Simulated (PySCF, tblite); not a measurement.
# C2H12Si3: a rotation path, then NMR shifts on frames, part 2 of 2

tblite 0.8.0 and PySCF 2.14.0. Atoms count from 0. The steps go on from the part before.

**5. Nuclear shieldings: image 4, PBE0/pcSseg-1**

What the job is given:

```
{"job": {"kind": "nmr", "xc": "PBE0", "basis": "pcSseg-1", "pop": false}, "charge": 0, "multiplicity": 1}
Si    -2.414200    -0.557800     0.222800
C     -0.654100    -0.163100     0.814100
C      0.335400     0.106200    -0.340700
Si     1.060300     1.862500    -0.234900
Si     1.679200    -1.238700    -0.418200
H     -3.216600    -0.994900     1.367600
H     -3.003100     0.647500    -0.367300
H     -2.378900    -1.615100    -0.790900
H     -0.702500     0.702400     1.481300
H     -0.293600    -0.983600     1.439700
H     -0.204000     0.059600    -1.294400
H      1.702900     2.055500     1.067800
H     -0.022100     2.843300    -0.370300
H      2.036300     2.063400    -1.306400
H      2.587900    -0.996400    -1.540100
H      2.428900    -1.224400     0.840500
H      1.051300    -2.554400    -0.580600
```

Level: GIAO PBE0/pcSseg-1 NMR shielding, non-relativistic, gas phase.

The program printed:

```text
coarse grid: 14488 points
cycle   1  E = -951.3113395370  dE = -7.067e-02  |g| = 3.393e-01  |ddm| = 3.532e+00
cycle   2  E = -951.2907283706  dE =  2.061e-02  |g| = 4.302e-01  |ddm| = 7.053e-01
cycle   3  E = -951.3401608034  dE = -4.943e-02  |g| = 4.548e-02  |ddm| = 4.736e-01
cycle   4  E = -951.3407154974  dE = -5.547e-04  |g| = 9.369e-03  |ddm| = 6.224e-02
cycle   5  E = -951.3407306669  dE = -1.517e-05  |g| = 4.389e-03  |ddm| = 1.390e-02
cycle   6  E = -951.3407354781  dE = -4.811e-06  |g| = 5.560e-04  |ddm| = 4.108e-03
final grid: 122664 points
cycle   7  E = -951.3677004772  dE = -1.647e-05  |g| = 5.441e-03  |ddm| = 1.946e-02
cycle   8  E = -951.3676926105  dE =  7.867e-06  |g| = 7.577e-03  |ddm| = 1.254e-02
cycle   9  E = -951.3677080902  dE = -1.548e-05  |g| = 3.982e-04  |ddm| = 7.655e-03
cycle  10  E = -951.3677081187  dE = -2.851e-08  |g| = 1.267e-04  |ddm| = 4.617e-04
cycle  11  E = -951.3677081223  dE = -3.669e-09  |g| = 3.388e-05  |ddm| = 1.202e-04
cycle  12  E = -951.3677081226  dE = -2.763e-10  |g| = 5.273e-06  |ddm| = 4.300e-05
converged SCF energy = -951.3677081226

GIAO shielding tensors (ppm)
atom      isotropic    diamagn.    paramagn.     s11        s22        s33       span
  0 Si     419.339     880.081    -460.742    385.304    402.585    470.128     84.824
  1 C      180.512     251.785     -71.274    161.894    177.531    202.110     40.216
  2 C      193.148     255.898     -62.750    170.834    194.056    214.555     43.721
  3 Si     413.362     880.714    -467.352    378.190    387.137    474.760     96.571
  4 Si     413.430     880.746    -467.316    377.564    388.416    474.310     96.746
  5 H       27.734      28.779      -1.045     23.988     25.125     34.088     10.100
  6 H       27.834      29.510      -1.676     24.157     26.506     32.840      8.683
  7 H       27.952      29.649      -1.697     24.334     26.835     32.687      8.353
  8 H       30.960      32.843      -1.883     25.106     30.657     37.117     12.011
  9 H       30.983      32.933      -1.950     25.104     30.655     37.190     12.086
 10 H       31.858      34.543      -2.685     26.759     30.769     38.047     11.288
 11 H       27.941      29.956      -2.016     24.733     26.143     32.945      8.212
 12 H       27.647      29.809      -2.161     23.678     26.244     33.019      9.340
 13 H       27.710      29.613      -1.902     23.753     25.621     33.756     10.002
 14 H       27.700      29.644      -1.944     23.830     25.493     33.778      9.947
 15 H       27.950      30.009      -2.059     24.681     26.213     32.956      8.275
 16 H       27.692      29.845      -2.153     23.747     26.360     32.968      9.221
```

Run time: 46 s. Hardware: 1 thread, shared host.

In short: δ C1 6.4, C2 -6.2, Si3 -64.2, Si4 -64.3, H12 4.07, H16 4.03 ppm.

**6. Shielding tensors: image 6, PBE0/pcSseg-1**

What the job is given:

```
{"job": {"kind": "nmr", "xc": "PBE0", "basis": "pcSseg-1", "pop": false}, "charge": 0, "multiplicity": 1}
Si    -2.315600    -0.819800     0.242500
C     -0.720900     0.055100     0.790800
C      0.296000     0.247100    -0.348200
Si     1.242700     1.885600    -0.123100
Si     1.466000    -1.242800    -0.522200
H     -3.117300    -1.148800     1.423000
H     -3.052300     0.113400    -0.616300
H     -2.031200    -2.035700    -0.520800
H     -1.014600     1.030100     1.194400
H     -0.250600    -0.473300     1.622900
H     -0.253900     0.341400    -1.292400
H      1.894300     1.919400     1.187900
H      0.280100     2.991500    -0.191000
H      2.238400     2.037000    -1.183900
H      2.386900    -1.028100    -1.640800
H      2.224500    -1.377600     0.724500
H      0.720400    -2.482700    -0.757100
```

Method: GIAO PBE0/pcSseg-1 NMR shielding, non-relativistic, gas phase.

The program printed:

```text
coarse grid: 14488 points
cycle   1  E = -951.3119556660  dE = -6.820e-02  |g| = 3.395e-01  |ddm| = 3.523e+00
cycle   2  E = -951.2912576789  dE =  2.070e-02  |g| = 4.308e-01  |ddm| = 6.998e-01
cycle   3  E = -951.3408168001  dE = -4.956e-02  |g| = 4.534e-02  |ddm| = 4.680e-01
cycle   4  E = -951.3413690680  dE = -5.523e-04  |g| = 9.609e-03  |ddm| = 6.274e-02
cycle   5  E = -951.3413852751  dE = -1.621e-05  |g| = 4.458e-03  |ddm| = 1.376e-02
cycle   6  E = -951.3413902327  dE = -4.958e-06  |g| = 5.588e-04  |ddm| = 4.167e-03
final grid: 122664 points
cycle   7  E = -951.3688556636  dE = -1.676e-05  |g| = 5.521e-03  |ddm| = 1.953e-02
cycle   8  E = -951.3688474679  dE =  8.196e-06  |g| = 7.726e-03  |ddm| = 1.272e-02
cycle   9  E = -951.3688635703  dE = -1.610e-05  |g| = 3.836e-04  |ddm| = 7.696e-03
cycle  10  E = -951.3688635952  dE = -2.484e-08  |g| = 1.392e-04  |ddm| = 4.507e-04
cycle  11  E = -951.3688635997  dE = -4.554e-09  |g| = 3.312e-05  |ddm| = 1.318e-04
cycle  12  E = -951.3688636000  dE = -2.597e-10  |g| = 5.181e-06  |ddm| = 4.101e-05
converged SCF energy = -951.3688636000

GIAO shielding tensors (ppm)
atom      isotropic    diamagn.    paramagn.     s11        s22        s33       span
  0 Si     421.414     880.063    -458.648    395.779    398.395    470.069     74.291
  1 C      178.921     251.993     -73.073    163.661    175.056    198.045     34.384
  2 C      190.536     255.758     -65.222    172.496    191.038    208.075     35.579
  3 Si     411.784     880.562    -468.778    374.143    386.324    474.883    100.740
  4 Si     415.470     880.852    -465.383    380.143    391.098    475.168     95.025
  5 H       27.761      28.791      -1.031     24.053     25.207     34.023      9.970
  6 H       27.921      29.532      -1.610     24.349     26.295     33.121      8.772
  7 H       27.815      29.666      -1.852     23.856     27.338     32.250      8.393
  8 H       30.740      32.635      -1.894     24.528     30.627     37.066     12.538
  9 H       30.961      32.884      -1.923     26.091     29.927     36.866     10.775
 10 H       31.689      34.244      -2.554     26.838     30.435     37.795     10.957
 11 H       27.936      29.766      -1.830     24.768     26.185     32.855      8.087
 12 H       27.714      29.720      -2.006     23.929     26.031     33.182      9.252
 13 H       27.663      29.511      -1.849     23.613     25.697     33.678     10.064
 14 H       27.746      29.812      -2.066     24.024     25.587     33.627      9.603
 15 H       28.016      30.119      -2.103     24.790     26.193     33.065      8.275
 16 H       27.556      29.992      -2.436     23.365     26.673     32.631      9.266
```

Run time: 44 s. Hardware: 1 thread, shared host.

Key values: δ C1 8.0, C2 -3.6, Si3 -62.6, Si4 -66.3, H16 4.16, H13 4.05 ppm.

**7. NMR shieldings: image 8, PBE0/pcSseg-1**

What the job is given:

```
{"job": {"kind": "nmr", "xc": "PBE0", "basis": "pcSseg-1", "pop": false}, "charge": 0, "multiplicity": 1}
Si    -2.200600    -1.015500     0.348200
C     -0.793300     0.209600     0.718800
C      0.256500     0.376600    -0.389600
Si     1.365100     1.882300    -0.010000
Si     1.287400    -1.196000    -0.687100
H     -3.276600    -0.793700     1.319200
H     -2.712900    -0.769900    -1.002800
H     -1.736600    -2.399000     0.459500
H     -1.250000     1.183400     0.925800
H     -0.292600    -0.085000     1.644600
H     -0.272900     0.594900    -1.324500
H      2.121100     1.636500     1.220400
H      0.522700     3.067700     0.187100
H      2.286300     2.130700    -1.119900
H      2.349000    -0.903600    -1.653200
H      1.884800    -1.630600     0.578200
H      0.455700    -2.276300    -1.224600
```

Method: GIAO PBE0/pcSseg-1 NMR shielding, non-relativistic, gas phase.

The program printed:

```text
coarse grid: 14488 points
cycle   1  E = -951.3127072698  dE = -7.035e-02  |g| = 3.392e-01  |ddm| = 3.519e+00
cycle   2  E = -951.2919000872  dE =  2.081e-02  |g| = 4.310e-01  |ddm| = 6.961e-01
cycle   3  E = -951.3415405435  dE = -4.964e-02  |g| = 4.515e-02  |ddm| = 4.646e-01
cycle   4  E = -951.3420904303  dE = -5.499e-04  |g| = 9.752e-03  |ddm| = 6.331e-02
cycle   5  E = -951.3421074673  dE = -1.704e-05  |g| = 4.463e-03  |ddm| = 1.374e-02
cycle   6  E = -951.3421124428  dE = -4.975e-06  |g| = 5.658e-04  |ddm| = 4.188e-03
final grid: 122664 points
cycle   7  E = -951.3697786577  dE = -1.625e-05  |g| = 5.727e-03  |ddm| = 1.952e-02
cycle   8  E = -951.3697699709  dE =  8.687e-06  |g| = 7.977e-03  |ddm| = 1.324e-02
cycle   9  E = -951.3697871416  dE = -1.717e-05  |g| = 4.269e-04  |ddm| = 7.939e-03
cycle  10  E = -951.3697871745  dE = -3.295e-08  |g| = 1.413e-04  |ddm| = 5.104e-04
cycle  11  E = -951.3697871792  dE = -4.683e-09  |g| = 3.460e-05  |ddm| = 1.335e-04
cycle  12  E = -951.3697871795  dE = -2.815e-10  |g| = 6.257e-06  |ddm| = 4.514e-05
converged SCF energy = -951.3697871795

GIAO shielding tensors (ppm)
atom      isotropic    diamagn.    paramagn.     s11        s22        s33       span
  0 Si     419.064     879.978    -460.914    376.759    414.998    465.435     88.676
  1 C      176.883     252.337     -75.454    163.612    172.785    194.253     30.641
  2 C      186.816     255.400     -68.584    169.005    189.064    202.380     33.375
  3 Si     408.113     880.420    -472.307    360.119    388.530    475.690    115.572
  4 Si     418.934     880.964    -462.031    380.526    404.331    471.944     91.417
  5 H       27.757      28.766      -1.009     24.164     25.366     33.742      9.577
  6 H       27.980      29.557      -1.577     24.741     26.378     32.822      8.080
  7 H       27.567      29.394      -1.827     23.757     26.717     32.227      8.470
  8 H       30.490      32.485      -1.995     23.993     30.228     37.248     13.256
  9 H       30.924      32.861      -1.937     26.589     29.874     36.310      9.721
 10 H       31.423      33.745      -2.322     26.905     29.623     37.742     10.837
 11 H       27.913      29.645      -1.732     24.690     26.330     32.719      8.029
 12 H       27.766      29.601      -1.835     24.225     25.875     33.199      8.975
 13 H       27.619      29.480      -1.861     23.753     25.577     33.528      9.775
 14 H       27.828      29.911      -2.084     24.078     25.950     33.455      9.377
 15 H       28.040      30.236      -2.195     25.148     26.002     32.971      7.824
 16 H       27.458      30.088      -2.630     23.293     26.586     32.495      9.203
```

It took 46 s on 1 thread, shared host.

In short: δ C1 10.0, C2 0.1, Si3 -59.0, Si4 -69.8, H16 4.26, H7 4.15 ppm.

**8. Run by run: NMR shifts**

Shifts (ppm) of some atoms, chosen among heavy atoms and hydrogens apart, with basis size and wall time:

```csv
frame,C1,C2,H9,H8,Si4,Si3,Si0,functions,time
image 0,9.9,-0.6,1.19,0.80,-59.5,-69.5,-71.2,166,44 s
image 2,8.0,-4.1,0.91,0.77,-62.0,-65.4,-69.6,166,44 s
image 4,6.4,-6.2,0.73,0.76,-64.3,-64.2,-70.2,166,46 s
image 6,8.0,-3.6,0.76,0.98,-66.3,-62.6,-72.3,166,44 s
image 8,10.0,0.1,0.79,1.23,-69.8,-59.0,-69.9,166,46 s
```

**9. What came out**

This closing draws on all 2 parts.

| quantity | value |
| --- | --- |
| barrier | 0.064 eV (1.5 kcal/mol) at image 4 |
| end to end (GFN2-xTB) | -0.001 eV |
| ¹³C shifts against TMS (PBE0/pcSseg-1, image 0) | 9.9, -0.6 ppm |
| ¹H shifts against TMS (PBE0/pcSseg-1, image 0) | 4.29, 4.16, 4.10, 3.97, 3.95, 3.90, 3.80, 3.73, 3.69, 1.19, 0.80, 0.24 ppm |
| ²⁹Si shifts against TMS (PBE0/pcSseg-1, image 0) | -59.5, -69.5, -71.2 ppm |
| range of the shift of Si3 | -69.5 to -59.0 ppm |

Along the band the dihedral turns by 96°, and the top (dihedral 119°) lies 1.5 kcal/mol above the start (GFN2-xTB, rough), so at room temperature this motion is fast. The top was not checked by a frequency run. Shifts at one fixed geometry are not the observed spectrum, which averages over the motion. In the first frame run (image 0): Shielding is most anisotropic at Si4 (span 113 ppm, paramagnetic term -472 ppm). Across the 5 runs the shift of Si3 moves most, between -69.5 (image 0) and -59.0 ppm (image 8).
